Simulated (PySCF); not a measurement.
# C5H9NO: runs on many settings

Which settings matter for C5H9NO (`C=CCCNC=O`)?

Programs: PySCF 2.14.0, with density-fitted response routines of our own. Each step states its level of theory. These are calculated values for one molecule, in the gas phase or a continuum, unless marked as measured. Atoms are numbered from 0 throughout.

**1. The molecule as given**

16 atoms, charge 0, multiplicity 1; geometry from: GFN2-xTB.

Bonds of the start (Å): C0–C1 1.32, C1–C2 1.50, C2–C3 1.54, C3–N4 1.45, N4–C5 1.35, C5–O6 1.20, C0–H7 1.08, C0–H8 1.08, C1–H9 1.08, C2–H10 1.09, C2–H11 1.09, C3–H12 1.09, C3–H13 1.09, N4–H14 1.01, C5–H15 1.11.

**2. Shielding tensors: PBE0/pcSseg-1**

Job settings and geometry (Å):

```
{"job": {"kind": "nmr", "xc": "PBE0", "basis": "pcSseg-1"}, "charge": 0, "multiplicity": 1}
C      2.736482     0.235285    -0.276448
C      1.472664     0.596978    -0.162092
C      0.512776     0.003198     0.820208
C     -0.562607    -0.850719     0.128422
N     -1.429115    -0.068196    -0.723982
C     -2.686517     0.253399    -0.370110
O     -3.240364    -0.097877     0.640694
H      3.166826    -0.520467     0.360149
H      3.397479     0.679806    -1.000853
H      1.067302     1.365118    -0.808671
H      0.013646     0.799986     1.376395
H      1.050752    -0.629787     1.526985
H     -1.205510    -1.308541     0.883362
H     -0.084971    -1.635096    -0.466419
H     -1.034925     0.303656    -1.572445
H     -3.181519     0.882201    -1.135173
```

With the program's defaults for keys left out, this is: GIAO PBE0/pcSseg-1 NMR shielding, non-relativistic, gas phase.

On the command line:

```sh
OMP_NUM_THREADS=1 python probes_run.py task.json out
```

This one command runs all jobs of the session in turn.

The program printed:

```text
coarse grid: 13160 points
cycle   1  E = -325.2941520067  dE =  1.013e+00  |g| = 8.416e-01  |ddm| = 3.451e+00
cycle   2  E = -324.7606161525  dE =  5.335e-01  |g| = 1.823e+00  |ddm| = 2.338e+00
cycle   3  E = -325.4332110251  dE = -6.726e-01  |g| = 1.947e-01  |ddm| = 1.839e+00
cycle   4  E = -325.4405356288  dE = -7.325e-03  |g| = 8.807e-02  |ddm| = 2.057e-01
cycle   5  E = -325.4420985603  dE = -1.563e-03  |g| = 2.301e-02  |ddm| = 6.539e-02
cycle   6  E = -325.4422051675  dE = -1.066e-04  |g| = 6.316e-03  |ddm| = 1.764e-02
cycle   7  E = -325.4422134809  dE = -8.313e-06  |g| = 2.011e-03  |ddm| = 5.419e-03
final grid: 126592 points
cycle   8  E = -325.4932922888  dE = -1.939e-05  |g| = 1.319e-02  |ddm| = 2.646e-02
cycle   9  E = -325.4932070258  dE =  8.526e-05  |g| = 2.491e-02  |ddm| = 2.528e-02
cycle  10  E = -325.4933265539  dE = -1.195e-04  |g| = 2.690e-03  |ddm| = 1.784e-02
cycle  11  E = -325.4933281674  dE = -1.614e-06  |g| = 2.479e-04  |ddm| = 2.077e-03
cycle  12  E = -325.4933281753  dE = -7.926e-09  |g| = 1.810e-04  |ddm| = 3.023e-04
cycle  13  E = -325.4933281833  dE = -7.983e-09  |g| = 3.502e-05  |ddm| = 1.512e-04
cycle  14  E = -325.4933281835  dE = -2.696e-10  |g| = 1.231e-05  |ddm| = 3.938e-05
converged SCF energy = -325.4933281835

GIAO shielding tensors (ppm)
atom      isotropic    diamagn.    paramagn.     s11        s22        s33       span
  0 C       62.480     253.260    -190.779    -50.118     80.538    157.022    207.140
  1 C       41.443     258.037    -216.593    -86.609     46.176    164.763    251.372
  2 C      145.269     247.997    -102.728    135.041    148.674    152.091     17.050
  3 C      145.392     248.256    -102.864    117.550    152.367    166.260     48.709
  4 N      130.812     329.393    -198.581     18.540    164.039    209.856    191.316
  5 C       26.913     243.325    -216.413    -69.818     56.306     94.250    164.068
  6 O      -77.803     400.720    -478.522   -392.510   -193.389    352.491    745.000
  7 H       26.160      31.074      -4.914     22.763     25.482     30.235      7.473
  8 H       26.229      29.349      -3.120     23.343     25.241     30.104      6.761
  9 H       25.382      33.435      -8.052     22.645     24.150     29.351      6.706
 10 H       29.364      31.943      -2.579     25.904     28.984     33.203      7.299
 11 H       29.707      32.623      -2.916     25.384     28.951     34.788      9.404
 12 H       26.949      31.797      -4.848     22.116     27.376     31.355      9.239
 13 H       29.292      31.601      -2.309     24.099     28.898     34.880     10.782
 14 H       26.818      35.297      -8.480     21.767     28.649     30.037      8.270
 15 H       23.496      25.573      -2.077     19.470     23.404     27.614      8.145
```

Run time: 17 s. Hardware: 1 thread of Arm Neoverse V2, shared host; peak memory 0.74 GiB.

The references, computed at this level on geometries of the same kind, shield at (ppm): 1H TMS 31.72, 13C TMS 186.9, 15N NH3 267.7, 17O H2O 336.1. Their shielding less the atom's gives the shift. The references are single molecules in the gas phase, so shifts against H2O, NH3, PH3, H3PO4 or CFCl3 are not on the usual liquid scales and can be off by tens of ppm. Atoms listed in one row are averaged.

```
   atoms                           environment  σ (ppm)  δ (ppm)  δ scaled to CDCl3
      C5                 amide carbonyl carbon     26.9    160.0              154.3
      C1                             alkene CH     41.4    145.5              140.1
      C0                  terminal =CH2 carbon     62.5    124.4              119.5
      C2                       allylic sp3 CH2    145.3     41.7               38.7
      C3                   sp3 CH2 bonded to N    145.4     41.5               38.6
     H15  hydrogen on an amide carbonyl carbon    23.50     8.22               7.86
      H9              hydrogen on an alkene CH    25.38     6.33               6.08
      H7    hydrogen on a terminal =CH2 carbon    26.16     5.56               5.34
      H8    hydrogen on a terminal =CH2 carbon    26.23     5.49               5.28
     H14    hydrogen on an amide-type nitrogen    26.82     4.90                  –
H12, H13    hydrogen on an sp3 CH2 bonded to N    28.12     3.60               3.50
H10, H11        hydrogen on an allylic sp3 CH2    29.54     2.18               2.16
      N4                   amide-type nitrogen    130.8    136.9                  –
      O6            amide-type carbonyl oxygen    -77.8    413.9                  –
```

The scaled column applies a straight-line fit of computed shieldings to shifts measured in CDCl3 (root-mean-square error 0.16 ppm for H, 1.9 ppm for C).

Charges from the same density, by scheme (e):

| atoms | Mulliken | IAO | Hirshfeld | ESP fit |
| --- | --- | --- | --- | --- |
| C0 | -0.14 | -0.32 | -0.10 | -0.50 |
| C1 | -0.27 | -0.14 | -0.04 | -0.03 |
| C2 | -0.17 | -0.27 | -0.07 | -0.23 |
| C3 | -0.01 | -0.16 | -0.02 | 0.22 |
| N4 | -0.49 | -0.34 | -0.10 | -0.57 |
| C5 | 0.40 | 0.30 | 0.13 | 0.48 |
| O6 | -0.44 | -0.49 | -0.29 | -0.51 |

Mayer bond orders: C0–C1 1.99, C1–C2 1.02, C2–C3 1.03, C3–N4 0.91, N4–C5 1.19, C5–O6 1.90.

**3. TDDFT and polarisability: PBE0/def2-SVPD**

Same as in step 2 but for these lines:

```diff
@@ -1,2 +1,2 @@
-{"job": {"kind": "nmr", "xc": "PBE0", "basis": "pcSseg-1"}, "charge": 0, "multiplicity": 1}
+{"job": {"kind": "uv", "xc": "PBE0", "basis": "def2-SVPD", "nstates": 6, "ntriplets": 2}, "charge": 0, "multiplicity": 1}
 C      2.736482     0.235285    -0.276448
```

Level: TDDFT PBE0/def2-SVPD, vertical, gas phase, core orbitals frozen in the response.

The program printed:

```text
coarse grid: 13160 points
cycle   1  E = -325.1208973672  dE =  9.470e-01  |g| = 8.059e-01  |ddm| = 5.900e+00
cycle   2  E = -324.5691210109  dE =  5.518e-01  |g| = 1.816e+00  |ddm| = 3.971e+00
cycle   3  E = -325.2563961035  dE = -6.873e-01  |g| = 1.754e-01  |ddm| = 3.241e+00
cycle   4  E = -325.2623044995  dE = -5.908e-03  |g| = 8.763e-02  |ddm| = 3.266e-01
cycle   5  E = -325.2639518715  dE = -1.647e-03  |g| = 2.145e-02  |ddm| = 1.163e-01
cycle   6  E = -325.2640489767  dE = -9.711e-05  |g| = 5.777e-03  |ddm| = 3.703e-02
cycle   7  E = -325.2640562684  dE = -7.292e-06  |g| = 1.800e-03  |ddm| = 1.040e-02
final grid: 126592 points
cycle   8  E = -325.3141825064  dE = -2.481e-05  |g| = 1.221e-02  |ddm| = 1.418e-01
cycle   9  E = -325.3141056897  dE =  7.682e-05  |g| = 2.310e-02  |ddm| = 3.576e-02
cycle  10  E = -325.3142133032  dE = -1.076e-04  |g| = 2.558e-03  |ddm| = 2.238e-02
cycle  11  E = -325.3142148346  dE = -1.531e-06  |g| = 2.332e-04  |ddm| = 3.492e-03
cycle  12  E = -325.3142148420  dE = -7.334e-09  |g| = 1.695e-04  |ddm| = 5.757e-04
cycle  13  E = -325.3142148491  dE = -7.076e-09  |g| = 3.451e-05  |ddm| = 2.853e-04
cycle  14  E = -325.3142148493  dE = -2.773e-10  |g| = 1.272e-05  |ddm| = 8.442e-05
converged SCF energy = -325.3142148493

Static polarisability (au): isotropic 73.921, principal 55.247 67.304 99.213

Singlet excitations
state   eV       nm        f      main configurations
  1   5.8235    212.9   0.00141   H-1->L+2 0.46, H-1->L+1 0.23, H->L+2 0.15
  2   6.4295    192.8   0.04104   H->L 0.72, H-2->L 0.08, H-1->L 0.08
  3   6.6746    185.8   0.00710   H-1->L 0.74, H->L+1 0.12
  4   6.8323    181.5   0.05089   H->L+1 0.56, H->L+2 0.20, H->L 0.11
  5   7.0832    175.0   0.05072   H-1->L+2 0.43, H-1->L+1 0.32, H-1->L 0.11
  6   7.2290    171.5   0.03455   H-2->L+1 0.30, H->L+2 0.19, H->L+3 0.15

Triplet excitations (Tamm-Dancoff, eV): 4.4272 5.2656
```

Wall time 29 s (1 thread of Arm Neoverse V2, shared host); peak memory 0.87 GiB.

Frontier orbitals and where they lie:

```csv
orbital,eV,atoms
HOMO−3,-9.75,"C1 21 %, C2 18 %, C0 14 %"
HOMO−2,-8.06,"C1 27 %, C0 26 %, N4 15 %"
HOMO−1,-7.62,"O6 58 %, C5 13 %, N4 11 %"
HOMO,-7.46,"O6 28 %, N4 23 %, C0 11 %"
LUMO,-0.08,"C0 32 %, C1 30 %, H7 6 %"
LUMO+1,0.48,"C5 20 %, H14 14 %, C1 10 %"
LUMO+2,0.58,"C5 29 %, O6 19 %, N4 14 %"
```

With each of the 6 states as a Gaussian band of 0.4 eV half-width at 1/e, the curve within the window shown has maxima at 178 nm (ε 5,100) L/(mol cm). Beyond the last state computed it falls off for lack of states. The curve at chosen wavelengths:

nm, ε (L/mol/cm) and a bar:
```
      165       1493 #########
      168       2603 ###############
      171       3757 ######################
      174       4636 ###########################
      177       5049 ##############################
      179       5063 ##############################
      182       4791 ############################
      185       4316 ##########################
      188       3764 ######################
      191       3194 ###################
      194       2620 ################
      197       2054 ############
      200       1526 #########
      202       1212 #######
      205        819 #####
      208        528 ###
      211        330 ##
      214        205 #
      217        128 #
      220         82 
      223         54 
      225         41 
      228         27 
      231         18 
      234         11 
      237          7
```

Ground-state properties from the same run:

```
           property  computed
  dipole moment (D)      3.73
polarisability (Å³)     10.95
 HOMO–LUMO gap (eV)      7.38
      −ε(HOMO) (eV)      7.46
```

**4. NMR shieldings: wB97X-D/IGLO-II in dimethylsulfoxide**

Same as in step 3 but for these lines:

```diff
@@ -1,2 +1,2 @@
-{"job": {"kind": "uv", "xc": "PBE0", "basis": "def2-SVPD", "nstates": 6, "ntriplets": 2}, "charge": 0, "multiplicity": 1}
+{"job": {"kind": "nmr", "xc": "wB97X-D", "basis": "IGLO-II", "solvent": "dimethylsulfoxide", "pop": true, "scf": {"guess": "atom"}, "grid": 1}, "charge": 0, "multiplicity": 1}
 C      2.736482     0.235285    -0.276448
```

With the program's defaults for keys left out, this is: GIAO wB97X-D/IGLO-II NMR shielding, non-relativistic, IEF-PCM dimethylsulfoxide.

The program printed:

```text
final grid: 58448 points
cycle   1  E = -325.6214388609  dE =  2.430e+00  |g| = 1.168e+00  |ddm| = 3.127e+00
cycle   2  E = -325.6610326552  dE = -3.959e-02  |g| = 1.157e+00  |ddm| = 1.449e+00
cycle   3  E = -325.8920601156  dE = -2.310e-01  |g| = 1.953e-01  |ddm| = 7.580e-01
cycle   4  E = -325.8985424434  dE = -6.482e-03  |g| = 5.275e-02  |ddm| = 1.191e-01
cycle   5  E = -325.8990244741  dE = -4.820e-04  |g| = 1.880e-02  |ddm| = 4.298e-02
cycle   6  E = -325.8990953556  dE = -7.088e-05  |g| = 3.193e-03  |ddm| = 1.291e-02
cycle   7  E = -325.8990983187  dE = -2.963e-06  |g| = 6.113e-04  |ddm| = 4.683e-03
cycle   8  E = -325.8990984902  dE = -1.715e-07  |g| = 2.746e-04  |ddm| = 1.374e-03
cycle   9  E = -325.8990985169  dE = -2.667e-08  |g| = 9.065e-05  |ddm| = 4.326e-04
cycle  10  E = -325.8990985204  dE = -3.496e-09  |g| = 3.611e-05  |ddm| = 1.838e-04
cycle  11  E = -325.8990985208  dE = -3.834e-10  |g| = 1.345e-05  |ddm| = 4.494e-05
converged SCF energy = -325.8990985208

GIAO shielding tensors (ppm)
atom      isotropic    diamagn.    paramagn.     s11        s22        s33       span
  0 C       66.686     252.963    -186.277    -46.005     84.387    161.676    207.680
  1 C       41.197     255.235    -214.038    -88.866     43.956    168.501    257.367
  2 C      149.024     243.872     -94.849    139.010    151.858    156.203     17.193
  3 C      147.663     244.379     -96.716    120.256    155.071    167.662     47.406
  4 N      127.403     324.011    -196.608      1.082    175.022    206.106    205.025
  5 C       24.602     242.824    -218.223    -61.053     34.566    100.293    161.345
  6 O      -17.062     403.154    -420.215   -300.955   -124.137    373.907    674.861
  7 H       26.661      31.766      -5.104     23.252     26.008     30.723      7.471
  8 H       26.774      30.319      -3.545     23.881     25.989     30.452      6.571
  9 H       25.540      32.727      -7.187     22.794     24.364     29.461      6.668
 10 H       29.959      31.881      -1.922     26.357     29.732     33.789      7.431
 11 H       29.999      32.496      -2.498     25.641     29.379     34.975      9.334
 12 H       27.762      32.372      -4.610     22.966     28.521     31.799      8.832
 13 H       29.626      31.403      -1.777     24.567     29.230     35.079     10.512
 14 H       26.097      32.664      -6.567     21.297     27.819     29.176      7.879
 15 H       23.976      26.142      -2.166     20.023     24.190     27.716      7.694
```

Wall time 22 s (1 thread of Arm Neoverse V2, shared host); peak memory 1 GiB.

This run: σ C5 24.6, C1 41.2, C0 66.7, C3 147.7, H15 23.98, H9 25.54 ppm.

**5. Shielding tensors: HCTH407/pcSseg-1**

Same as in step 4 but for these lines:

```diff
@@ -1,2 +1,2 @@
-{"job": {"kind": "nmr", "xc": "wB97X-D", "basis": "IGLO-II", "solvent": "dimethylsulfoxide", "pop": true, "scf": {"guess": "atom"}, "grid": 1}, "charge": 0, "multiplicity": 1}
+{"job": {"kind": "nmr", "xc": "HCTH407", "basis": "pcSseg-1", "pop": true, "scf": {"level_shift": 0.1}, "grid": 4}, "charge": 0, "multiplicity": 1}
 C      2.736482     0.235285    -0.276448
```

With the program's defaults for keys left out, this is: GIAO HCTH407/pcSseg-1 NMR shielding, non-relativistic, gas phase.

The program printed:

```text
final grid: 340552 points
cycle   1  E = -325.6519161697  dE =  8.123e-01  |g| = 9.594e-01  |ddm| = 3.490e+00
cycle   2  E = -324.8337795958  dE =  8.181e-01  |g| = 2.195e+00  |ddm| = 2.905e+00
cycle   3  E = -325.8142918536  dE = -9.805e-01  |g| = 3.387e-01  |ddm| = 1.926e+00
cycle   4  E = -325.8422235479  dE = -2.793e-02  |g| = 9.957e-02  |ddm| = 4.102e-01
cycle   5  E = -325.8443076408  dE = -2.084e-03  |g| = 2.471e-02  |ddm| = 9.202e-02
cycle   6  E = -325.8444398389  dE = -1.322e-04  |g| = 9.107e-03  |ddm| = 2.585e-02
cycle   7  E = -325.8444559256  dE = -1.609e-05  |g| = 2.373e-03  |ddm| = 8.095e-03
cycle   8  E = -325.8444570170  dE = -1.091e-06  |g| = 1.043e-03  |ddm| = 2.482e-03
cycle   9  E = -325.8444572743  dE = -2.573e-07  |g| = 2.234e-04  |ddm| = 8.785e-04
cycle  10  E = -325.8444572839  dE = -9.559e-09  |g| = 1.055e-04  |ddm| = 2.623e-04
cycle  11  E = -325.8444572864  dE = -2.494e-09  |g| = 1.740e-05  |ddm| = 8.485e-05
cycle  12  E = -325.8444572864  dE = -8.902e-11  |g| = 4.598e-06  |ddm| = 2.453e-05
level shift removed, Fock matrix diagonalised once more
converged SCF energy = -325.8444572864

GIAO shielding tensors (ppm)
atom      isotropic    diamagn.    paramagn.     s11        s22        s33       span
  0 C       66.189     252.364    -186.175    -36.657     81.912    153.313    189.970
  1 C       43.450     256.475    -213.025    -75.210     46.684    158.876    234.085
  2 C      140.653     248.171    -107.518    129.648    143.956    148.354     18.706
  3 C      141.016     248.811    -107.795    111.792    148.219    163.037     51.245
  4 N      124.599     327.950    -203.351     18.231    156.534    199.032    180.800
  5 C       32.789     244.220    -211.431    -58.850     68.185     89.032    147.882
  6 O      -66.839     401.392    -468.231   -360.556   -171.676    331.715    692.271
  7 H       26.268      31.382      -5.114     23.047     25.759     29.997      6.950
  8 H       26.310      29.406      -3.096     23.575     25.446     29.908      6.333
  9 H       25.353      33.751      -8.397     22.619     24.213     29.229      6.610
 10 H       29.238      32.131      -2.893     25.967     29.010     32.738      6.770
 11 H       29.635      32.627      -2.991     25.611     28.967     34.329      8.718
 12 H       26.808      31.833      -5.026     22.122     27.383     30.918      8.795
 13 H       29.214      31.846      -2.632     24.106     29.007     34.528     10.421
 14 H       26.758      35.451      -8.694     22.095     28.703     29.475      7.381
 15 H       23.431      25.662      -2.231     19.358     23.191     27.744      8.386
```

Run time: 48 s. Hardware: 1 thread of Arm Neoverse V2, shared host; peak memory 0.7 GiB.

Key values: δ C5 150.8, C1 140.2, C0 117.4, C2 43.0, H15 8.24, H9 6.32 ppm.

(Continued in part 2 of 2.)
